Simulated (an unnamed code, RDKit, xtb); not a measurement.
# Which structure has the formula InHSeClO?, part 2 of 2

Only the formula InHSeClO is given (odd number of electrons). Aim: find the structure of lowest free energy at 600 K, then its properties.

xtb, the unnamed code and PySCF; isolated molecules.

**11. c609a at MP2/def2-TZVPP**

File input.yaml:

```yaml
crystal:
  periodic: [false, false, false]
  atoms:
    - {symbol: Cl, position_ang: [2.382340, -0.438842, -0.459462]}
    - {symbol: In, position_ang: [1.312044, -0.835443, 1.601395]}
    - {symbol: O, position_ang: [0.669907, 0.771353, 2.589157]}
    - {symbol: Se, position_ang: [1.027215, -3.157418, 2.449202]}
    - {symbol: H, position_ang: [0.879345, 1.575894, 2.090785]}
basis:
  gaussian: {orbitals: def2-TZVPP}
magnetization: {spin_polarized: true, initial_magnetization: 1}
correlation: {method: mp2, frozen_orbitals: {In: 4, Cl: 5, O: 1, Se: 9, H: 0}}
```

Command:

```
dft run input.yaml --threads 2 --pin off --max-ram 4350MiB --events-out events.jsonl --progress --plain --runs-dir runs
```

What it wrote, shortened:

```text
Warning: RAYON_NUM_THREADS=2 ignored (pool sized by the plan → 2); use --threads N
Functional definition: HF
  name "HF"
[...]
1342 factors; integrals over basis functions are off by at most 6.8e-4 eV
[...]
mean field -85012.53957256 eV, -3124.1532057227 hartree, gradient 2.2e-6 eV, S^2 0.761379; 6 other end points of the search recorded, 0 dependent functions left out
19 core orbitals not correlated: weight in the atoms' cores, before any rotation towards them, 1.000 or more for the frozen orbitals, at most 0.000 for the correlated occupied ones
reference -85012.53957256 eV, -3124.1532057227 hartree; 22, 21 occupied and 144, 145 virtual orbitals, 1342 factors
second order -25.63979273 eV of doubles, -0.00000000 eV of singles
Total energy: -85038.17936530 eV, -3125.0954507264 hartree
```

Run time: 31 s. Hardware: 2 threads of Intel Xeon Platinum 8375C at 2.90GHz (Ice Lake), shared host; peak memory 0.67 GiB.

**12. c279 at CCSD(T)/def2-SVP**

File input.yaml:

```yaml
crystal:
  periodic: [false, false, false]
  atoms:
    - symbol: Cl
      position_ang: [-1.686390, 0.305903, -0.929317]
    - symbol: In
      position_ang: [0.334615, -1.289187, -0.652392]
    - symbol: O
      position_ang: [1.182593, 1.105229, -0.027361]
    - symbol: Se
      position_ang: [0.032329, 0.897617, 1.400453]
    - symbol: H
      position_ang: [0.865983, 1.885957, -0.515652]
basis:
  gaussian: {orbitals: def2-SVP}
magnetization: {spin_polarized: true, initial_magnetization: 1}
correlation: {method: ccsd_t, frozen_orbitals: {In: 4, Cl: 5, O: 1, Se: 9, H: 0}}
scf: {omitted_lower_state_checks: [cluster_reference]}
```

Command:

```
dft run input.yaml --threads 2 --pin off --max-ram 4350MiB --events-out events.jsonl --progress --plain --runs-dir runs
```

What it wrote, shortened:

```text
Warning: RAYON_NUM_THREADS=2 ignored (pool sized by the plan → 2); use --threads N
[... 2 set-up lines as earlier in the session ...]
[...]
989 factors; integrals over basis functions are off by at most 5.2e-4 eV
[...]
mean field -84995.60447466 eV, -3123.5308523538 hartree, gradient 2.3e-6 eV, S^2 0.761267; 5 other end points of the search recorded, 0 dependent functions left out
19 core orbitals not correlated: weight in the atoms' cores, before any rotation towards them, 1.000 or more for the frozen orbitals, at most 0.000 for the correlated occupied ones
reference -84995.60447466 eV, -3123.5308523538 hartree; 22, 21 occupied and 54, 55 virtual orbitals, 989 factors
second order -16.65337397 eV of doubles, -0.00000000 eV of singles
cycle   1  -16.85076297 eV  change   -2.0e-1 eV  update   1.1e-1
[...]
cycle  14  -17.45725323 eV  change    5.8e-6 eV  update   2.9e-5
perturbative correction -0.49732126 eV, -0.0182762192 hartree
Total energy: -85013.55904915 eV, -3124.1906707962 hartree
Checks for a lower state left out: cluster_reference
```

It took 30 s on 2 threads of Intel Xeon Platinum 8375C at 2.90GHz (Ice Lake), shared host; peak memory 0.78 GiB.

**13. The ranking**

Energies in kcal/mol from c609a; G adds the thermal terms to the CCSD(T)/def2-SVP + MP2/def2-TZVPP - MP2/def2-SVP energy.

| label | SMILES | spin | r2SCAN-D4/def2-SVP, relaxed | HF/def2-SVP | MP2/def2-SVP | CCSD(T)/def2-SVP + MP2/def2-TZVPP - MP2/def2-SVP | G | share at equilibrium | T1 |
| --- | --- | --- | --- | --- | --- | --- | --- | --- | --- |
| c609a | [OH][In]([Cl])[Se] | doublet | 0.0 | 0.0 | 0.0 | 0.0 | 0.0 | 100.0 % | 0.012 |
| c279 | O[Se][In][Cl] | doublet | 17.3 | 36.5 | 34.2 | 20.9 | 20.3 | < 0.1 % | 0.016 |

Lowest found: c609a, `[OH][In]([Cl])[Se]`, a doublet of point group Cs. Bond lengths: Cl1–In2 2.356 Å, In2–O3 1.992 Å, In2–Se4 2.488 Å, O3–H5 0.969 Å. Angles: Cl1–In2–O3 116.4°, Cl1–In2–Se4 120.5°, O3–In2–Se4 123.1°, In2–O3–H5 110.2°.

```xyz
5

Cl    2.3823   -0.4388   -0.4595
In    1.3120   -0.8354    1.6014
O     0.6699    0.7714    2.5892
Se    1.0272   -3.1574    2.4492
H     0.8793    1.5759    2.0908
```

**14. Density, orbitals and dipole (PBE0/def2-TZVPD)**

File input.yaml:

```yaml
basis:
  gaussian:
    orbitals: def2-TZVPD
crystal:
  periodic: [false, false, false]
  atoms:
    - {symbol: Cl, position_ang: [2.382340, -0.438842, -0.459462]}
    - {symbol: In, position_ang: [1.312044, -0.835443, 1.601395]}
    - {symbol: O, position_ang: [0.669907, 0.771353, 2.589157]}
    - {symbol: Se, position_ang: [1.027215, -3.157418, 2.449202]}
    - {symbol: H, position_ang: [0.879345, 1.575894, 2.090785]}
hamiltonian:
  xc: {name: PBE0}
magnetization:
  spin_polarized: true
  initial_magnetization: 1
output: {forces: true, orbitals: {seedname: orbitals}}
```

Command:

```
dft run input.yaml --threads 2 --pin off --max-ram 4350MiB --events-out events.jsonl --progress --plain --runs-dir runs
```

What it wrote, shortened:

```text
Warning: RAYON_NUM_THREADS=2 ignored (pool sized by the plan → 2); use --threads N
Functional definition: PBE0
  name "PBE0"
[...]
1509 factors; their error is unknown
[...]
mean field -85098.97821860 eV, -3127.3297673743 hartree, gradient 5.5e-6 eV, S^2 0.754679; 2 other end points of the search recorded, 0 dependent functions left out
[...]
reference -85098.97826866 eV, -3127.3297692140 hartree; 41, 40 occupied and 167, 168 virtual orbitals, 1509 factors
Total energy: -85098.97826866 eV, -3127.3297692140 hartree
Atom 0 at     2.382340    -0.438842    -0.459462 Å, force    -0.178633    -0.042361     0.340806 eV/Å
Atom 1 at     1.312044    -0.835443     1.601395 Å, force     0.009345     0.170756    -0.040221 eV/Å
Atom 2 at     0.669907     0.771353     2.589157 Å, force     0.237712    -0.042838    -0.438067 eV/Å
Atom 3 at     1.027215    -3.157418     2.449202 Å, force     0.021193     0.179985    -0.064400 eV/Å
Atom 4 at     0.879345     1.575894     2.090785 Å, force    -0.089617    -0.265543     0.201883 eV/Å
Dipole moment:    -0.053300    -0.073236     0.110514 e Å
```

Wall time 33 s (2 threads of Intel Xeon Platinum 8375C at 2.90GHz (Ice Lake), shared host); peak memory 1.4 GiB.

**15. Frequencies after a tight-binding relaxation (GFN2-xTB)**

File start.xyz:

```xyz
5
c609a
Cl     2.382340    -0.438842    -0.459462
In     1.312044    -0.835443     1.601395
O      0.669907     0.771353     2.589157
Se     1.027215    -3.157418     2.449202
H      0.879345     1.575894     2.090785
```

Command:

```
xtb start.xyz --gfn 2 --ohess tight --uhf 1
```

What it wrote, shortened:

```text
* xtb version 6.7.1
[...]
          :  # basis functions                  35          :
[...]
          :  # electrons                        23          :
[...]
          :  Hamiltonian                  GFN2-xTB          :
[...]
          :  net charge                          0          :
          :  unpaired electrons                  1          :
[...]
   *** convergence criteria satisfied after 15 iterations ***
[...]
   *** GEOMETRY OPTIMIZATION CONVERGED AFTER 8 ITERATIONS ***
[...]
   *** convergence criteria satisfied after 3 iterations ***
[...]
         ::                     SUMMARY                     ::
         :::::::::::::::::::::::::::::::::::::::::::::::::::::
         :: total energy             -13.594976264577 Eh    ::
         :: gradient norm              0.000024706930 Eh/a0 ::
         :: HOMO-LUMO gap              2.613398464206 eV    ::
         ::.................................................::
         :: SCC energy               -13.620687112955 Eh    ::
         :: -> isotropic ES            0.043643938739 Eh    ::
         :: -> anisotropic ES         -0.001534444372 Eh    ::
         :: -> anisotropic XC         -0.001376293281 Eh    ::
         :: -> dispersion             -0.003543445235 Eh    ::
         :: repulsion energy           0.025710848378 Eh    ::
         :: add. restraining           0.000000000000 Eh    ::
         :: total charge               0.000000000352 e     ::
         :::::::::::::::::::::::::::::::::::::::::::::::::::::
[...]
        12        1.3957           -0.4148489             -11.2886 (HOMO)
        13                         -0.3188083              -8.6752 (LUMO)
[...]
     #   Z          covCN         q      C6AA      α(0)
     1  17 Cl       0.787    -0.157   103.920    15.594
     2  49 In       2.432     0.251   281.057    32.382
     3   8 O        1.557    -0.499    22.938     6.462
     4  34 Se       0.861     0.090   223.717    26.214
     5   1 H        0.839     0.315     0.674     1.287
[...]
          | TOTAL ENERGY              -13.594976264580 Eh   |
          | TOTAL ENTHALPY            -13.573980044305 Eh   |
          | TOTAL FREE ENERGY         -13.616352595205 Eh   |
          | GRADIENT NORM               0.000024719624 Eh/α |
[...]
```

**16. The cation at the same geometry (PBE0/def2-TZVPD)**

Changes to input.yaml since step 14:

```diff
@@ -11,7 +11,4 @@
     - {symbol: H, position_ang: [0.879345, 1.575894, 2.090785]}
+total_charge: 1
 hamiltonian:
   xc: {name: PBE0}
-magnetization:
-  spin_polarized: true
-  initial_magnetization: 1
-output: {forces: true, orbitals: {seedname: orbitals}}
```

Command:

```
dft run input.yaml --threads 2 --pin off --max-ram 4350MiB --events-out events.jsonl --progress --plain --runs-dir runs
```

What it wrote, shortened:

```text
Warning: RAYON_NUM_THREADS=2 ignored (pool sized by the plan → 2); use --threads N
[... 2 set-up lines as earlier in the session ...]
[...]
1509 factors; their error is unknown
[...]
mean field -85087.97156163 eV, -3126.9252801912 hartree, gradient 8.9e-6 eV, S^2 0.000000; 9 other end points of the search recorded, 0 dependent functions left out
reference -85087.97160577 eV, -3126.9252818135 hartree; 40, 40 occupied and 168, 168 virtual orbitals, 1509 factors
Total energy: -85087.97160577 eV, -3126.9252818135 hartree
```

Wall time 37 s (2 threads of Intel Xeon Platinum 8375C at 2.90GHz (Ice Lake), shared host); peak memory 0.94 GiB.

Difference from the parent: 11.01 eV. Only this spin of the product was run; a higher spin can lie lower.

**17. The anion at the same geometry (PBE0/def2-TZVPD)**

Changes to input.yaml since step 16:

```diff
@@ -1,4 +1 @@
-basis:
-  gaussian:
-    orbitals: def2-TZVPD
 crystal:
@@ -11,4 +8,6 @@
     - {symbol: H, position_ang: [0.879345, 1.575894, 2.090785]}
-total_charge: 1
-hamiltonian:
-  xc: {name: PBE0}
+basis:
+  gaussian: {orbitals: def2-TZVPD}
+total_charge: -1
+hamiltonian: {xc: {name: PBE0}}
+scf: {lower_state_search: off}
```

Command:

```
dft run input.yaml --threads 2 --pin off --max-ram 4350MiB --events-out events.jsonl --progress --plain --runs-dir runs
```

What it wrote, shortened:

```text
Warning: RAYON_NUM_THREADS=2 ignored (pool sized by the plan → 2); use --threads N
[... 2 set-up lines as earlier in the session ...]
[...]
1509 factors; their error is unknown
[...]
mean field -85102.19396269 eV, -3127.4479437901 hartree, gradient 2.4e-6 eV, S^2 0.000000; 0 other end points of the search recorded, 0 dependent functions left out
reference -85102.19400688 eV, -3127.4479454140 hartree; 41, 41 occupied and 167, 167 virtual orbitals, 1509 factors
Total energy: -85102.19400688 eV, -3127.4479454140 hartree
Checks for a lower state left out: stability, starts, cluster_reference, orbital_swaps, neighbouring_geometries, increment
```

Wall time 3.9 s (2 threads of Intel Xeon Platinum 8375C at 2.90GHz (Ice Lake), shared host); peak memory 0.57 GiB.

Parent less the species with the added electron: 3.22 eV.

**18. The quartet at the same geometry (PBE0/def2-TZVPD)**

Changes to input.yaml since step 17:

```diff
@@ -9,5 +9,8 @@
 basis:
-  gaussian: {orbitals: def2-TZVPD}
-total_charge: -1
-hamiltonian: {xc: {name: PBE0}}
-scf: {lower_state_search: off}
+  gaussian:
+    orbitals: def2-TZVPD
+magnetization:
+  spin_polarized: true
+  initial_magnetization: 3
+hamiltonian:
+  xc: {name: PBE0}
```

Command:

```
dft run input.yaml --threads 2 --pin off --max-ram 4350MiB --events-out events.jsonl --progress --plain --runs-dir runs
```

What it wrote:

```text
Warning: RAYON_NUM_THREADS=2 ignored (pool sized by the plan → 2); use --threads N
[... 2 set-up lines as earlier in the session ...]
  parameter a = 0.25
  parameter kappa = 0.804
  parameter beta = 0.06672455060314922
  exchange = (1 - a)*pbe_x(kappa = kappa, mu = beta*pi^2/3) + a*exact_x
  correlation = pbe_c(beta = beta)
1509 factors; their error is unknown
mean field evaluation 1: about -85085.8684 eV, gradient 4.8e1 eV
mean field evaluation 2: about -84928.9097 eV, gradient 1.4e2 eV
mean field evaluation 4: about -85094.2954 eV, gradient 1.2e1 eV
mean field evaluation 8: about -85094.9562 eV, gradient 3.8e-1 eV
mean field evaluation 16: about -85095.3197 eV, gradient 7.2e-3 eV
mean field evaluation 32: about -85090.1816 eV, gradient 2.5e1 eV
mean field evaluation 64: about -85094.6838 eV, gradient 2.7e0 eV
mean field -85095.31972606 eV, -3127.1953202532 hartree, gradient 3.2e-5 eV, S^2 3.756364; 10 other end points of the search recorded, 0 dependent functions left out
reference -85095.31978492 eV, -3127.1953224164 hartree; 42, 39 occupied and 166, 169 virtual orbitals, 1509 factors
Total energy: -85095.31978492 eV, -3127.1953224164 hartree
```

It took 41 s on 2 threads of Intel Xeon Platinum 8375C at 2.90GHz (Ice Lake), shared host; peak memory 1.3 GiB.

It lies 3.66 eV above the doublet.

**19. Results**

The summary covers parts 1 to 2.

| quantity | value |
| --- | --- |
| lowest structure found | [OH][In]([Cl])[Se], doublet, Cs |
| next finalist | O[Se][In][Cl], doublet, 20.3 kcal/mol higher in G |
| share at equilibrium, among the finalists | 100.0 % |
| funnel | 57 starts, 21 minima at GFN2-xTB, 14 screening runs, 3 rescued, 3 relaxed, 2 ranked |
| harmonic wavenumbers, lowest and highest (r2SCAN-D4/def2-SVP) | 62 and 3815 cm⁻¹ |
| rotational constants, same geometry | 0.1014, 0.03319, 0.02501 cm⁻¹ |
| dipole moment (PBE0/def2-TZVPD) | 0.69 D |
| HOMO energy (highest over α and β) (PBE0/def2-TZVPD) | -7.64 eV |
| LUMO energy (lowest over α and β) (PBE0/def2-TZVPD) | -5.00 eV |
| vertical ionisation energy (to the singlet cation) | 11.01 eV |
| vertical electron affinity | 3.22 eV |
| vertical quartet less doublet | +3.66 eV |

The lowest structure found is `[OH][In]([Cl])[Se]`. Among the finalists first place is clear (20.3 kcal/mol); structures outside the list aren't covered. r2SCAN-D4/def2-SVP, relaxed, HF/def2-SVP and MP2/def2-SVP already put its bonding pattern lowest among the structures in one piece. Spin-orbit coupling, which matters for elements this heavy, is left out. 2 minima inside the window were never screened. The search is not exhaustive (a finite list of starts, one conformer a finalist), so a lower isomer can't be ruled out.
